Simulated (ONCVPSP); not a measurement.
**Zinc: generating and testing an ONCV potential**

Do these settings give a usable potential? It is generated, then checked for transferability, scattering, ghosts and hardness.

Program: ONCVPSP 4.0.1.1 (patched build). Reference atom: PBE, scalar-relativistic, spherical and spin-unpolarised. All values are calculated.

## Step 1: Starting point

Typed settings, in words:

| Property | Result |
| --- | --- |
| element | zinc (Zn, Z = 30) |
| type | optimised norm-conserving Vanderbilt (ONCV) |
| frozen core | [Ne] |
| valence charge | 20 |
| reference configuration | 3s2 3p6 3d10 4s2 |
| partial waves | 3s+4s: rc 1.35 bohr, ncon 4, nbas 7, qcut 11.5 1/bohr, 2 projectors; 3p: rc 0.70 bohr, ncon 4, nbas 7, qcut 13.5 1/bohr, 2 projectors, debl 0.7 Ha; 3d: rc 1.25 bohr, ncon 4, nbas 9, qcut 13.7 1/bohr, 2 projectors, debl 1.9 Ha |
| local potential | polynomial inside 0.60 bohr (lpopt 5, dvloc0 3 Ha) |
| core correction | not asked for |

An earlier all-electron run gives the scale for the radii.

All-electron outer shells of the reference configuration (PBE, scalar-relativistic, ld1.x):

```csv
shell,level (eV),outermost node (bohr),outermost maximum (bohr)
2p,-1004.03,–,0.15
3s,-129.23,0.28,0.59
3p,-83.40,0.25,0.59
3d,-10.14,–,0.57
4s,-5.98,0.85,2.09
4p,-1.12,0.92,3.08
```

## Step 2: Generating the potential

Input file Zn.dat:

```
# ATOM AND REFERENCE CONFIGURATION
# atsym  z   nc   nv     iexc    psfile
  Zn 30.00    3    4        4      upf
#
#   n    l    f
    1    0    2.00
    2    0    2.00
    2    1    6.00
    3    0    2.00
    3    1    6.00
    3    2   10.00
    4    0    2.00
#
# PSEUDOPOTENTIAL AND OPTIMIZATION
# lmax
    2
#
#   l,   rc,      ep,       ncon, nbas, qcut
    0    1.35    0.00    4    7   11.50
    1    0.70    0.00    4    7   13.50
    2    1.25    0.00    4    9   13.70
#
# LOCAL POTENTIAL
# lloc, lpopt,  rc(5),   dvloc0
    4    5    0.60    3.00
#
# VANDERBILT-KLEINMAN-BYLANDER PROJECTORs
# l, nproj, debl
    0    2    2.00
    1    2    0.70
    2    2    1.90
#
# MODEL CORE CHARGE
# icmod, fcfact, rcfact
    0    0.00    0.00
#
# LOG DERIVATIVE ANALYSIS
# epsh1, epsh2, depsh
   -6.00    5.00    0.04
#
# OUTPUT GRID
# rlmax, drl
    6.00    0.01
#
# TEST CONFIGURATIONS
# ncnf
    4
# nvcnf
#   n    l    f
    4
    3    0    2.00
    3    1    6.00
    3    2   10.00
    4    0    1.00
#
    4
    3    0    2.00
    3    1    6.00
    3    2   10.00
    4    0    0.00
#
    4
    3    0    2.00
    3    1    6.00
    3    2    9.00
    4    0    0.00
#
    4
    3    0    2.00
    3    1    6.00
    3    2   10.00
    4    0    1.50
#
```

The run is started by

```
oncvpsp.x < Zn.dat > Zn.out
```

The output, Zn.out (without the consistency checks and plot data):

```text
ONCVPSP  (Optimized Norm-Conservinng Vanderbilt PSeudopotential)
scalar-relativistic version 4.0.1.1, modified

#   n    l    f        energy (Ha)
    1    0    2.00    -3.5006446E+02
    2    0    2.00    -4.2567923E+01
    2    1    6.00    -3.6897366E+01
    3    0    2.00    -4.7492011E+00
    3    1    6.00    -3.0649849E+00
    3    2   10.00    -3.7265387E-01
    4    0    2.00    -2.1971926E-01

Reference configufation results
  iterations    29
  all-electron total energy (Ha)   -1.79601874D+03

Begin loop to  construct optimized pseudo wave functions
and semi-local pseudopoentials for all angular momenta

Calculating optimized projector #   1

 for l=   0

    Fraction of norm inside rc  0.982938
    Optimizing pswf for qcut=  11.50 a_B^-1,  ecut=  66.09 Ha
    Residual kinetic energy error=  2.74D-08 Ha

    Energy error per electron        Cutoff
         Ha          eV             Ha
         0.01000     0.27211       13.90
         0.00100     0.02721       32.16
         0.00010     0.00272       42.57
         0.00001     0.00027       50.46

Calculating optimized projector #   2

 for l=   0

    Fraction of norm inside rc  0.069621
    Optimizing pswf for qcut=  11.50 a_B^-1,  ecut=  66.09 Ha
    Residual kinetic energy error=  1.87D-08 Ha

    Energy error per electron        Cutoff
         Ha          eV             Ha
         0.01000     0.27211       10.15
         0.00100     0.02721       27.00
         0.00010     0.00272       40.60
         0.00001     0.00027       49.81

WARNING wellstate: negative energy specified for n= 4 l=  1
WARNING scattering state with energy  0.25000000
WARNING will be used for the first projector

   Wellstate for l =  1  n =  4
     eigenvalue =   0.2500
     asymptotic potential =   0.7500
     half-point radius =  3.2203

Calculating optimized projector #   1

 for l=   1

    Fraction of norm inside rc  0.538904
    Optimizing pswf for qcut=  13.49 a_B^-1,  ecut=  90.96 Ha
    Residual kinetic energy error=  7.12D-04 Ha

    Energy error per electron        Cutoff
         Ha          eV             Ha
         0.01000     0.27211       38.46
         0.00100     0.02721       85.92
         0.00010     0.00272      252.64
         0.00001     0.00027      308.59

Calculating optimized projector #   2

 for l=   1

    Fraction of norm inside rc  0.031266
    Optimizing pswf for qcut=  13.49 a_B^-1,  ecut=  90.96 Ha
    Residual kinetic energy error=  6.05D-05 Ha

    Energy error per electron        Cutoff
         Ha          eV             Ha
         0.01000     0.27211       27.60
         0.00100     0.02721       39.11
         0.00010     0.00272       84.51
         0.00001     0.00027      223.28

   Wellstate for l =  2  n =  5
     eigenvalue =   1.5273
     asymptotic potential =   2.0273
     half-point radius =  4.1519

Calculating optimized projector #   1

 for l=   2

    Fraction of norm inside rc  0.799496
    Optimizing pswf for qcut=  13.70 a_B^-1,  ecut=  93.80 Ha
    Residual kinetic energy error=  9.59D-07 Ha

    Energy error per electron        Cutoff
         Ha          eV             Ha
         0.01000     0.27211       59.62
         0.00100     0.02721       70.32
         0.00010     0.00272       78.89
         0.00001     0.00027       85.72

Calculating optimized projector #   2

 for l=   2

    Fraction of norm inside rc  0.050086
    Optimizing pswf for qcut=  13.70 a_B^-1,  ecut=  93.80 Ha
    Residual kinetic energy error=  4.25D-07 Ha

    Energy error per electron        Cutoff
         Ha          eV             Ha
         0.01000     0.27211       51.97
         0.00100     0.02721       65.72
         0.00010     0.00272       76.30
         0.00001     0.00027       84.62

Construct Vanderbilt / Kleinmman-Bylander projectors

B matrix Hermiticity error, ll=   0
   1   2    5.4960E-04

  Orthonormal projector coefficients  2.2653E+01  3.0064E+00

B matrix Hermiticity error, ll=   1
   1   2    4.6147E-04

  Orthonormal projector coefficients  1.5993E+01  3.1930E+00

B matrix Hermiticity error, ll=   2
   1   2   -1.9323E-04

  Orthonormal projector coefficients -6.5063E+00 -4.2475E+00

Pseudoatom total energy -222.889429

Diagnostic tests using Vanderbilt-Kleinman-Bylander pseudopotentials
  1 or more projectors used as specified by nproj input data

   l    rcore       rmatch      e in        delta e   norm test  slope test

   0   1.3552902   1.3964398  -4.7492011   0.0000076   1.0002696   1.0002342
   0   1.3552902   1.3964398  -0.2197193   0.0000033   1.0000300   1.0000221

   1   0.7018664   0.7231765  -3.0649849  -0.0001004   1.0002482   1.0003655
   1   0.7018664   0.7231765   0.2500000   0.0000776   1.0005881   1.0005881

   2   1.2538875   1.2919582  -0.3726539  -0.0000059   1.0001499   1.0001623
   2   1.2538875   1.2919582   1.5273461   0.0000190   1.0003174   1.0003174

 Testing for bound ghosts
   n   l    E NL Schr. Eq   E Basis Diag.   E Cutoff

   1   0       -4.749193       -4.749183    104.00
   2   0       -0.219716       -0.130169    104.00

   2   1       -3.065085       -3.053417    449.79

   3   2       -0.372660       -0.369401    282.06

 Testing for highly-localized positive-energy ghosts
       l    <radius>/rc     E Basis Diag.   E Cutoff

Test configuration 0

   n   l     f        eae           eps        diff
   1   0  2.0000 -350.06445616
   2   0  2.0000  -42.56792348
   2   1  6.0000  -36.89736575
   3   0  2.0000   -4.74920109   -4.74919349    7.59D-06
   3   1  6.0000   -3.06498485   -3.06508525   -1.00D-04
   3   2 10.0000   -0.37265387   -0.37265981   -5.93D-06
   4   0  2.0000   -0.21971926   -0.21971595    3.31D-06

    Total energies and differences
      AE_ref= -1.79601874D+03  AE_tst= -1.79601874D+03  dif=  0.00D+00
      PS_ref= -2.22889429D+02  PS_tst= -2.22889429D+02  dif=  1.76D-12
      PSP excitation error= -1.76D-12

Test configuration 1

   n   l     f        eae           eps        diff
   1   0  2.0000 -350.42135238
   2   0  2.0000  -42.91734076
   2   1  6.0000  -37.24740084
   3   0  2.0000   -5.10449800   -5.10419060    3.07D-04
   3   1  6.0000   -3.42081080   -3.42076175    4.91D-05
   3   2 10.0000   -0.72618666   -0.72648285   -2.96D-04
   4   0  1.0000   -0.51441851   -0.51430502    1.13D-04

    Total energies and differences
      AE_ref= -1.79601874D+03  AE_tst= -1.79565534D+03  dif=  3.63D-01
      PS_ref= -2.22889429D+02  PS_tst= -2.22526040D+02  dif=  3.63D-01
      PSP excitation error=  1.18D-05

Test configuration 2

   n   l     f        eae           eps        diff
   1   0  2.0000 -350.83756540
   2   0  2.0000  -43.32207430
   2   1  6.0000  -37.65307431
   3   0  2.0000   -5.51656336   -5.51596820    5.95D-04
   3   1  6.0000   -3.83325218   -3.83309055    1.62D-04
   3   2 10.0000   -1.13393886   -1.13469491   -7.56D-04

    Total energies and differences
      AE_ref= -1.79601874D+03  AE_tst= -1.79497759D+03  dif=  1.04D+00
      PS_ref= -2.22889429D+02  PS_tst= -2.21848432D+02  dif=  1.04D+00
      PSP excitation error=  1.56D-04

Test configuration 3

   n   l     f        eae           eps        diff
   1   0  2.0000 -351.62881192
   2   0  2.0000  -44.13272502
   2   1  6.0000  -38.46184034
   3   0  2.0000   -6.28704514   -6.28887037   -1.83D-03
   3   1  6.0000   -4.59603184   -4.59679639   -7.65D-04
   3   2  9.0000   -1.86385530   -1.86255881    1.30D-03

    Total energies and differences
      AE_ref= -1.79601874D+03  AE_tst= -1.79348800D+03  dif=  2.53D+00
      PS_ref= -2.22889429D+02  PS_tst= -2.20358661D+02  dif=  2.53D+00
      PSP excitation error= -2.72D-05

Test configuration 4

   n   l     f        eae           eps        diff
   1   0  2.0000 -350.23462432
   2   0  2.0000  -42.73487074
   2   1  6.0000  -37.06457964
   3   0  2.0000   -4.91883836   -4.91868716    1.51D-04
   3   1  6.0000   -3.23488610   -3.23491422   -2.81D-05
   3   2 10.0000   -0.54168224   -0.54181589   -1.34D-04
   4   0  1.5000   -0.36163465   -0.36159025    4.44D-05

    Total energies and differences
      AE_ref= -1.79601874D+03  AE_tst= -1.79587392D+03  dif=  1.45D-01
      PS_ref= -2.22889429D+02  PS_tst= -2.22744604D+02  dif=  1.45D-01
      PSP excitation error= -3.94D-06
```

Run time: 5.3 s. Hardware: 1 thread of Intel Xeon Platinum 8259CL at 2.50GHz, shared host.

The projector energies used in the p channel were -3.065, 0.250 Ha; the program set a typed value aside.

Partial waves on a coarse radial grid (AE all-electron, PS pseudo):

```
r (bohr)    3p AE   3p PS
   0.068  -0.4995  0.0414
   0.135  -0.6574  0.1592
   0.202  -0.3404  0.3403
   0.270   0.1512  0.5626
   0.338   0.6080  0.7920
   0.405   0.9437  0.9971
   0.473   1.1563  1.1588
   0.540   1.2563  1.2519
   0.608   1.2753  1.2739
   0.675   1.2378  1.2375
   0.742   1.1657  1.1654
   0.810   1.0728  1.0726
   0.878   0.9714  0.9712
   0.945   0.8703  0.8701
   1.013   0.7712  0.7710
   1.080   0.6797  0.6795
   1.148   0.5944  0.5943
   1.215   0.5185  0.5184
   1.283   0.4496  0.4495
   1.350   0.3895  0.3894
   1.418   0.3358  0.3357
   1.485   0.2895  0.2894
   1.553   0.2486  0.2486
   1.620   0.2137  0.2136
   1.688   0.1829  0.1829
   1.755   0.1568  0.1568
```

## Step 3: The configuration tests of the same run

Excitation and ionisation energies from 3s2 3p6 3d10 4s2, with the error of the potential.

```csv
valence configuration,charge,ΔE all-electron (eV),error AE − PS (meV)
3s2 3p6 3d10 4s1,+1,9.889,+0.3
3s2 3p6 3d10 4s0,+2,28.331,+4.2
3s2 3p6 3d9 4s0,+3,68.865,-0.7
3s2 3p6 3d10 4s1.5,+0.5,3.941,-0.1
```

## Step 4: Logarithmic derivatives

Taken from the files of the generation run. The phase is arctan(r·R′/R) of the radial function R, unwrapped, with energies in Ha. A pole is an energy at which the radial function vanishes at the test radius. The pseudo phase is shifted by a multiple of π to meet the all-electron one at the reference energy. Levels narrower than the energy grid can be missing from the poles. The last column is the largest difference on the grid between −0.5 and +0.5 Ha.

| channel | radius (bohr) | reference (Ha) | poles AE | poles PS | window around the reference with phases within 0.05 rad (Ha) | largest difference near zero (rad) |
| --- | --- | --- | --- | --- | --- | --- |
| s | 1.37 | -0.22 | -4.51 | -4.51 | the whole range | 0.000 |
| p | 0.71 | -3.06 | none | none | the whole range | 0.000 |
| d | 1.27 | -0.37 | 0.43 | 0.43 | the whole range | 0.000 |

Phases (rad) along the scan:

```
E (Ha)    s AE    s PS    p AE    p PS
 -5.96   1.125   1.125  -0.362  -0.362
 -5.40   0.823   0.823  -0.530  -0.530
 -4.84  -1.202  -1.202  -0.681  -0.680
 -4.28  -1.664  -1.664  -0.810  -0.810
 -3.72  -1.781  -1.781  -0.919  -0.919
 -3.16  -1.854  -1.854  -1.011  -1.011
 -2.60  -1.920  -1.921  -1.089  -1.089
 -2.04  -1.996  -1.996  -1.154  -1.154
 -1.48  -2.095  -2.095  -1.209  -1.209
 -0.92  -2.238  -2.238  -1.257  -1.257
 -0.36  -2.467  -2.467  -1.298  -1.298
  0.20  -2.845  -2.845  -1.335  -1.335
  0.76  -3.365  -3.365  -1.367  -1.367
  1.32  -3.825  -3.826  -1.396  -1.396
  1.88  -4.118  -4.119  -1.422  -1.422
  2.44  -4.294  -4.295  -1.445  -1.445
  3.00  -4.407  -4.408  -1.466  -1.466
  3.56  -4.484  -4.486  -1.486  -1.486
  4.12  -4.541  -4.543  -1.505  -1.505
  4.68  -4.585  -4.587  -1.522  -1.522
```

## Step 5: Plane-wave cutoff and ghosts

From the same output: the cutoffs (Ha) at which the residual kinetic energy of the hardest occupied pseudo-wave falls to 1 and 0.1 mHa per electron are 86 Ha and 253 Ha.

The program's own ghost test: no bound ghost flagged; no localised positive-energy state flagged.

Cutoff (Ha) at which the first wave of each channel reaches a given error (Ha per electron):

```
  error     s      p     d
1.0e-02  13.9   38.5  59.6
3.2e-03  21.8   69.7  65.3
1.0e-03  32.2   85.9  70.3
3.2e-04  37.8  143.6  74.8
1.0e-04  42.6  252.6  78.9
3.2e-05  46.9  285.1  82.3
1.0e-05  50.5  308.6  85.7
```

## Step 6: Results

```
                                                quantity                           value
  cutoffs for 1 and 0.1 mHa per electron, occupied waves                86 Ha and 253 Ha
                                            bound ghosts                      none found
                                          GHOST(+) flags              none at low energy
                            largest test error (AE − PS)  +4.2 meV, for 3s2 3p6 3d10 4s0
largest phase difference near zero energy, channels read                       0.000 rad
                 projector energies reset by the program             p: -3.065, 0.250 Ha
```

What this shows: By total energies transferability is very good: the largest error is 4.2 meV on 28.3 eV, for 3s2 3p6 3d10 4s0. It counts as very hard, with 86 Ha needed at the looser tolerance. The tighter tolerance needs 253 Ha, and converged work needs a cutoff nearer that. At the looser tolerance the 3p wave is the slowest; 3d needs 70 Ha. No bound ghost shows below the valence levels. Near zero energy the phases of the channels with partial waves agree within 0.001 rad. All of this concerns the isolated atom, not yet a solid.
